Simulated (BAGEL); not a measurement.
# GeH2 (SMILES [GeH2]): HF/6-31G(d) (density fitting with qzvpp-jkfit, spherical functions)

What is the vertical ionisation energy of GeH2 at HF/6-31G* (density fitting with qzvpp-jkfit, spherical functions)? 

Program for the calculation: BAGEL 1.2.2.

4 further runs of the same task are left out: 1 that didn't finish, 3 set aside as unsound or not needed. Runs told in other sessions of the task aren't counted.

**1. The molecule**

The species is GeH2 (3 atoms), meant as a singlet with charge 0. As SMILES, `[GeH2]`. Geometry: relaxed at PBE0-D4/def2-TZVP.

Bond lengths: Ge1–H2 1.595 Å, Ge1–H3 1.594 Å. Angles: H2–Ge1–H3 90.6°.

**2. The energy at HF/6-31G(d) (density fitting with qzvpp-jkfit, spherical functions)**

Contents of hf.json:

```json
{ "bagel": [

{
  "title": "molecule",
  "basis": "6-31gs.json",
  "df_basis": "qzvpp-jkfit",
  "angstrom": true,
  "geometry": [
    { "atom": "Ge", "xyz": [   -0.570100,    0.405100,   -0.263700 ] },
    { "atom": "H", "xyz": [    0.783000,    0.743600,    0.509000 ] },
    { "atom": "H", "xyz": [   -0.212900,   -1.148700,   -0.245300 ] }
  ]
},
{
  "title": "hf",
  "charge": 0
},
{
  "title": "print",
  "file": "orbitals.molden",
  "orbitals": true
}

]}
```

The basis set 6-31G* is read from a file made from the Basis Set Exchange's data (not shown).

The run is started by

```sh
BAGEL_NUM_THREADS=1 BAGEL hf.json > hf.out
```

The program printed:

```text
* using 1 threads per process

  ===============================================================
  ===============================================================

  *** Geometry ***

  { "atom" : "Ge", "xyz" : [     -1.077333,      0.765528,     -0.498321 ] },
  { "atom" : "H", "xyz" : [      1.479656,      1.405200,      0.961871 ] },
  { "atom" : "H", "xyz" : [     -0.402323,     -2.170728,     -0.463550 ] },

  Number of auxiliary basis functions:      302

  Since a DF basis is specified, we compute 2- and 3-index integrals:
    o Being stored without compression. Storage requirement is 0.003 GB

  Number of basis functions:       36
  Number of electrons      :       34

    * METHOD: MOLECULE                             0.07

  *** RHF ***

  === Nuclear Repulsion ===
    21.4737020281

      * DIIS with orbital gradients will be used.

  === RHF iteration (6-31gs.json) ===
      0      -2076.17180781          0.00512401           0.01
      1      -2076.18203471          0.00173919           0.01
      2      -2076.18308621          0.00070492           0.01
      3      -2076.18314334          0.00010622           0.01
      4      -2076.18315162          0.00003672           0.01
      5      -2076.18315278          0.00000344           0.01
      6      -2076.18315279          0.00000051           0.01
      7      -2076.18315279          0.00000005           0.01
      8      -2076.18315279          0.00000001           0.01
    * SCF iteration converged.

    * Permanent dipole moment:
           (   -0.061168,     0.043572,    -0.028281) a.u.

    * METHOD: HF                                   0.21

    * METHOD: PRINT                                0.00

  ===============================================================
```

Wall time 0.43 s (1 thread of Arm Neoverse V2, shared host).

**3. The doublet cation, same level**

Contents of input.json:

```json
{ "bagel" : [

{
  "title" : "molecule",
  "basis" : "6-31gs.json",
  "df_basis" : "qzvpp-jkfit",
  "angstrom" : true,
  "geometry" : [
    { "atom" : "Ge", "xyz" : [      -0.570100,       0.405100,      -0.263700 ] },
    { "atom" : "H", "xyz" : [       0.783000,       0.743600,       0.509000 ] },
    { "atom" : "H", "xyz" : [      -0.212900,      -1.148700,      -0.245300 ] }
  ]
},

{
  "title" : "uhf",
  "charge" : 1,
  "nopen" : 1
},

{
  "title" : "print",
  "file" : "orbitals.molden",
  "orbitals" : true
}

]}
```

The basis set 6-31G* is read from a file made from the Basis Set Exchange's data (not shown).

The run is started by

```sh
BAGEL_NUM_THREADS=1 BAGEL input.json > input.out
```

The program printed:

```text
* using 1 threads per process

  ===============================================================
  ===============================================================

  *** Geometry ***

  { "atom" : "Ge", "xyz" : [     -1.077333,      0.765528,     -0.498321 ] },
  { "atom" : "H", "xyz" : [      1.479656,      1.405200,      0.961871 ] },
  { "atom" : "H", "xyz" : [     -0.402323,     -2.170728,     -0.463550 ] },

  Number of auxiliary basis functions:      302

  Since a DF basis is specified, we compute 2- and 3-index integrals:
    o Being stored without compression. Storage requirement is 0.003 GB

  Number of basis functions:       36
  Number of electrons      :       34

    * METHOD: MOLECULE                             0.06

  *** Open-shell HF ***

  === Nuclear Repulsion ===
    21.4737020281

      * DIIS with orbital gradients will be used.

  === UHF iteration (6-31gs.json) ===
      0      -2075.82777878          0.01692097           0.02
      1      -2075.86770538          0.00888123           0.02
      2      -2075.87117130          0.00442314           0.02
      3      -2075.87178312          0.00122660           0.02
      4      -2075.87202828          0.00024095           0.02
      5      -2075.87203987          0.00001722           0.02
      6      -2075.87204027          0.00000885           0.02
      7      -2075.87204046          0.00000530           0.02
      8      -2075.87204056          0.00000287           0.02
      9      -2075.87204058          0.00000084           0.02
     10      -2075.87204058          0.00000044           0.02
     11      -2075.87204058          0.00000004           0.02
     12      -2075.87204058          0.00000002           0.02
     13      -2075.87204058          0.00000001           0.02
     14      -2075.87204058          0.00000001           0.02
    * SCF iteration converged.

    * S^2 (UHF) is 0.7631

    * Permanent dipole moment:
           (    0.074991,    -0.053265,     0.034690) a.u.

    * METHOD: UHF                                  0.35

    * METHOD: PRINT                                0.00

  ===============================================================
```

Run time: 0.56 s. Hardware: 1 thread of Arm Neoverse V2, shared host.

**4. What came out**

At HF/6-31G* (density fitting with qzvpp-jkfit, spherical functions):

```
                                          quantity           value
                        singlet GeH2: total energy  -2076.18315 Eh
                       singlet GeH2: dipole moment          0.20 D
                         singlet GeH2: HOMO energy        -9.17 eV
                         singlet GeH2: LUMO energy         0.09 eV
                       singlet GeH2: HOMO–LUMO gap         9.26 eV
                      doublet cation: total energy  -2075.87204 Eh
                              doublet cation: ⟨S²⟩           0.763
vertical ionisation energy (to the doublet cation)        8.466 eV
```

In words: Removing an electron at fixed nuclei costs 8.47 eV (817 kJ/mol). −ε(HOMO) before ionisation, 9.17 eV, is 0.70 eV above this ionisation energy.
